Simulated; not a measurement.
# GaF3: properties of a relaxed candidate, part 2 of 4

The task, for GaF3: compute bands, density of states and charges, tighten the relaxation and test it by its phonons.

DFT PBE, scalar-relativistic, plane waves, PAW.

## 3. Variant: ecutwfc 600 eV, basis.precision f64, mp_grid.grid [8, 8, 8], eigensolver.kind davidson

input.yaml

```yaml
crystal:
  lattice:
    - [7.3667155708, 0.0, 0.0]
    - [-3.6833577854, 6.3797628268, 0.0]
    - [0.0, 0.0, 3.8300577165]
  atoms:
    - { symbol: Ga, position: [0.5, 0.0, 0.0] }
    - { symbol: Ga, position: [0.5, 0.5, 0.0] }
    - { symbol: Ga, position: [0.0, 0.5, 0.0] }
    - { symbol: F, position: [0.5, 0.0, 0.5] }
    - { symbol: F, position: [0.5823056945, 0.7911528472, 0.0] }
    - { symbol: F, position: [0.4176943055, 0.2088471528, 0.0] }
    - { symbol: F, position: [0.2088471528, 0.7911528472, 0.0] }
    - { symbol: F, position: [0.7911528472, 0.2088471528, 0.0] }
    - { symbol: F, position: [0.5, 0.5, 0.5] }
    - { symbol: F, position: [0.2088471528, 0.4176943055, 0.0] }
    - { symbol: F, position: [0.7911528472, 0.5823056945, 0.0] }
    - { symbol: F, position: [0.0, 0.5, 0.5] }
basis:
  ecutwfc: "600 eV"
  precision: f64
kpoints:
  mp_grid: { grid: [8, 8, 8] }
hamiltonian:
  xc: pbe
scf:
  occupations: { method: gaussian, width: 0.02 }
  eigensolver: { kind: davidson }
output:
  forces: true
  eigenvalues: true
  stress: true
```

On the command line:

```
$ dft run input.yaml --threads 1 --pin off --max-ram 2560MiB --backend cpu --events-out ev --progress --plain --runs-dir out
```

What it wrote:

```text
Warning: RAYON_NUM_THREADS=1 ignored (pool sized by the plan → 1); use --threads N
Engine: dft, aarch64-unknown-linux-gnu
Pseudopotentials: kind: paw
Pseudopotential: Ga, paw, valence charge 13, recommended cutoff 420 eV (normal), Ga.paw
Pseudopotential: F, paw, valence charge 7, recommended cutoff 420 eV (normal), F.paw
Functional definition: PBE
  parameter kappa = 0.804
  parameter beta = 0.06672455060314922
  exchange = pbe_x(kappa = kappa, mu = beta*pi^2/3)
  correlation = pbe_c(beta = beta)
Crystal: 12 atoms, lattice volume = 180.005 Å³
Basis set: ecut = 600 eV, 6033 PW (Γ), exchange–correlation on 120×120×64 points (8 copies of the dense FFT grid, shifted against one another)
Bands: 63, of which v1, the nominal top of the filled ones, is band 51 counted from 1 (50 counted from 0)
Symmetry: 24 space group operations
Space group: P6/mmm (ITA 191), of the structure as read, at distance tolerance 5.6e-5 Å
k-points: 50 of 512
Non-local potential: Ga, projectors of the file, l = 0: 2, l = 1: 2, l = 2: 3, l = 3: 1
Non-local potential: F, projectors of the file, l = 0: 2, l = 1: 2, l = 2: 1
PAW form: soft (Blöchl's): semilocal exchange-correlation on the pseudo side does not see the compensation charge
PAW one-centre angular grid: Ga, 590 points (default); XC on 64 Gauss nodes
PAW one-centre angular grid: F, 110 points (default); XC on 64 Gauss nodes
Initial density: superposition of atomic densities (neutral atoms: chi_scale 0, normalization atom), corrected by the library's trained network
Initial wavefunctions: pseudopotential atomic-orbital guess
Functional: x = pbe(κ = 0.804, μ = 0.2195149727645171), c = pbe(β = 0.06672455060314922)
SCF iter   1: F=—  HF=-18630.430730 eV  |F-HF|=—  |Δ(HF+E_count)|=         —  Δρ=1.32e-3  dr2=2.09e-3  ethr=1.77e-3  ⟨swp⟩=15.5  Hψ=14567  notcnv=12
preconditioner: auto → Resta (q_TF=auto, 2.482 Å⁻¹)  ε∞=3.1  [insulator: Δε(μ)=4.357 eV  Ē_g=19.395 eV  σ=0.020 eV  W_gap=1.00  n_scr=44 (ndim 8)  ℏωp=28.0 eV  f_vac=0.318  D(μ)=0.00/eV (n_scr^D=0)  ε∞_Penn≈3.1  vacuum switching on, ρ_ref=2.7e-2 e/Å³]
SCF iter   2: F=—  HF=-18630.434677 eV  |F-HF|=—  |Δ(HF+E_count)|=   3.95e-3  Δρ=7.88e-4  dr2=7.41e-4  ethr=2.05e-6  ⟨swp⟩=7.2  Hψ=10207  notcnv=0  defer=119
iter 3 solved again at ethr=5.49e-8 eV; its pass at ethr=7.26e-7 eV (dr2=5.60e-5 eV) is discarded
SCF iter   3: F=—  HF=-18630.437071 eV  |F-HF|=—  |Δ(HF+E_count)|=   2.39e-3  Δρ=1.96e-4  dr2=5.67e-5  ethr=5.49e-8  ⟨swp⟩=5.3  Hψ=14247  notcnv=0  defer=24
automatic band count: iteration 3 solves 58 bands in place of 63: the levels show a gap, and the empty bands left out lie too high to hold charge; the band table lists the bands solved (type scf.n_extra_bands for more)
SCF iter   4: F=—  HF=-18630.437072 eV  |F-HF|=—  |Δ(HF+E_count)|=   1.33e-6  Δρ=6.04e-5  dr2=4.43e-6  ethr=5.49e-8  ⟨swp⟩=4.1  Hψ=8066  notcnv=0  defer=1
SCF iter   5: F=—  HF=-18630.437069 eV  |F-HF|=—  |Δ(HF+E_count)|=   3.39e-6  Δρ=3.84e-5  dr2=1.68e-6  ethr=4.34e-9  ⟨swp⟩=4.0  Hψ=9361  notcnv=0
SCF iter   6: F=—  HF=-18630.437069 eV  |F-HF|=—  |Δ(HF+E_count)|=   2.57e-7  Δρ=1.24e-5  dr2=1.54e-7  ethr=1.65e-9  ⟨swp⟩=4.0  Hψ=8024  notcnv=0
SCF iter   7: F=-18630.437069 eV  HF=-18630.437069 eV  |F-HF|=2.83e-8  |Δ(HF+E_count)|=   8.30e-8  Δρ=5.74e-6  dr2=3.16e-8  ethr=1.51e-10  ⟨swp⟩=3.1  Hψ=6667  notcnv=0
SCF 1 converged in 7 iterations: F = -18630.437069 eV  dr2 = 3.16e-8
  Residual-converged pass: ⟨swp⟩=2.8  Hψ=7437  notcnv=0  max |occ|·‖R‖ = 6.7e-6 eV (tolerance 6.7e-6 eV)  dr2=3.19e-8  dr2_onsite=3.60e-9  max |Δocc| = 0.0e0
SCF converged after 7 iterations
Free energy (F): -18630.437069 eV
Harris-Foulkes:  -18630.437069 eV  (|F-HF|=2.83e-8)
Internal energy: -18630.437069 eV  (E = F + TS)
E sigma→0 (E₀):  -18630.437069 eV
Fermi energy:    1.564368 eV
--- Per-component energies (eV) ---
  E_band       = -875.774967
  E_kinetic    = 2199.148371
  E_local      = -15418.374439  (includes V_loc(G=0)·N_el)
  E_nonlocal   = 1976.384591
  E_hartree    = 6676.810168
  E_xc         = -910.672791
  E_vxc        = -1077.112081  (∫ρ·V_xc dr)
  E_paw        = -7819.285382  (= ΣΔE_a)
  E_vpaw       = -1909.447877  (= ΣTr[D̂ρ^β])
  E_aug_tail   = 0.003868  (compensation charges beyond the density's cutoff)
  E_ewald      = -5334.451455
  E_smearing   = -0.000000  (= −TS)
  E_closure    = 0.000000  (closes the sum)
  Σ components = -18630.437069   (vs F -18630.437069, Δ=0.00e0)
--- Forces (eV/Å), atoms counted from 1 ---
  atom   1  Ga     0.00000000    -0.00000000     0.00000000
  atom   2  Ga     0.00000000     0.00000000     0.00000000
  atom   3  Ga    -0.00000000     0.00000000     0.00000000
  atom   4  F      0.00000000     0.00000000     0.00000000
  atom   5  F     -0.00078983    -0.00045601     0.00000000
  atom   6  F      0.00078983     0.00045601    -0.00000000
  atom   7  F      0.00078983    -0.00045601    -0.00000000
  atom   8  F     -0.00078983     0.00045601     0.00000000
  atom   9  F     -0.00000000     0.00000000     0.00000000
  atom  10  F     -0.00000000     0.00091202    -0.00000000
  atom  11  F     -0.00000000    -0.00091202     0.00000000
  atom  12  F      0.00000000     0.00000000     0.00000000
  max |Σ_I F_I| component: 1.30e-18 eV/Å
--- Stress (GPa, compression-positive) ---
       -0.034370      -0.000000      -0.000000
        0.000000      -0.034370      -0.000000
       -0.000000      -0.000000      -0.020292
  P = ⅓ Tr σ = -0.0297 GPa (-0.297 kbar)
--- Band table (eV; the first three rows and the last of 50) ---
  k-point 0: bands = ["-21.8056", "-21.2991", "-21.2991", "-20.9988", "-20.9988", "-20.9870", "-20.8317", "-20.8317", "-20.8168", "-12.4795", "-12.2023", "-12.2023", "-12.1094", "-12.0573", "-12.0556", "-12.0556", "-12.0172", "-12.0111", "-12.0111", "-12.0101", "-12.0101", "-11.5823", "-11.5823", "-11.5770", "-5.1140", "-5.1140", "-4.8676", "-4.8017", "-4.3868", "-4.3868", "-4.3567", "-4.3567", "-3.0004", "-2.9832", "-1.8683", "-1.8683", "-1.5701", "-1.5701", "-1.5576", "-1.5339", "-1.4819", "-1.4782", "-1.4782", "-1.3472", "-1.3294", "-1.3294", "-1.2831", "-1.2694", "-1.2694", "-1.2428", "-1.2428", "3.7461", "7.4504", "7.4504", "9.3211", "10.6707", "10.7060", "10.7060"]
  k-point 1: bands = ["-21.7696", "-21.2660", "-21.2660", "-20.9968", "-20.9968", "-20.9849", "-20.8349", "-20.8349", "-20.8272", "-12.4793", "-12.2258", "-12.2258", "-12.1094", "-12.0644", "-12.0623", "-12.0623", "-12.0229", "-12.0168", "-12.0168", "-12.0154", "-12.0154", "-11.6930", "-11.6378", "-11.6378", "-5.7358", "-5.7358", "-4.8341", "-4.7724", "-4.3213", "-4.3213", "-3.6411", "-3.6411", "-2.9606", "-2.9419", "-2.1035", "-2.1035", "-1.8563", "-1.5329", "-1.4985", "-1.4985", "-1.4824", "-1.3611", "-1.3611", "-1.3156", "-1.3156", "-1.3133", "-1.2692", "-1.2692", "-1.2340", "-1.2340", "-1.1890", "4.0990", "7.6178", "7.6178", "9.4757", "10.7248", "10.7369", "10.7369"]
  k-point 2: bands = ["-21.6764", "-21.1806", "-21.1806", "-20.9921", "-20.9921", "-20.9800", "-20.8574", "-20.8464", "-20.8464", "-12.4790", "-12.3113", "-12.3113", "-12.1106", "-12.0813", "-12.0782", "-12.0782", "-12.0366", "-12.0303", "-12.0303", "-12.0287", "-12.0287", "-11.9628", "-11.7468", "-11.7468", "-6.3776", "-6.3776", "-4.7506", "-4.7052", "-4.2328", "-4.2328", "-2.8979", "-2.7934", "-2.7003", "-2.7003", "-2.3817", "-2.3817", "-2.1566", "-1.7891", "-1.5305", "-1.4865", "-1.4865", "-1.4377", "-1.4377", "-1.3887", "-1.3698", "-1.3698", "-1.2111", "-1.2111", "-0.9520", "-0.9520", "-0.9101", "5.0032", "8.1232", "8.1232", "9.8829", "10.8048", "10.8048", "10.8712"]
  k-point 49: bands = ["-21.3466", "-21.2919", "-21.1265", "-20.9505", "-20.9322", "-20.9075", "-20.9034", "-20.8905", "-20.8837", "-12.4644", "-12.4177", "-12.3983", "-12.2162", "-12.1450", "-12.0947", "-12.0874", "-12.0856", "-12.0694", "-12.0665", "-12.0663", "-12.0615", "-12.0573", "-12.0332", "-11.8377", "-7.3008", "-6.4007", "-6.0273", "-3.7215", "-3.3173", "-3.1978", "-2.8678", "-2.7415", "-2.6312", "-2.5930", "-2.5713", "-2.3435", "-2.2650", "-1.9752", "-1.9344", "-1.8107", "-1.6871", "-1.5754", "-1.4202", "-1.2910", "-1.2908", "-1.1647", "-0.9993", "-0.9746", "-0.8385", "-0.7697", "-0.7015", "7.7285", "7.9745", "8.5586", "10.5687", "10.6228", "10.7986", "11.5126"]
```

Run time: 1.7 min. Hardware: 1 thread of Arm Neoverse V1, shared host; peak memory 0.82 GiB.

| run | ending | energy change | pressure (GPa) | gap (eV) | force (eV/Å) | cycles | time |
| --- | --- | --- | --- | --- | --- | --- | --- |
| step 2 | converged | 0 | 0.0 | 4.36 | 0.00 | 6 | 2 min |
| variant | converged | -5.2 meV/atom | 0.0 | 4.36 | 0.00 | 7 | 1.7 min |

Changing the cutoff, arithmetic precision, k-point mesh and solver moves the energy by -5.2 meV/atom. More than one kind of setting changed, and this run alone doesn't tell their shares apart.

[end of part 2 of 4]
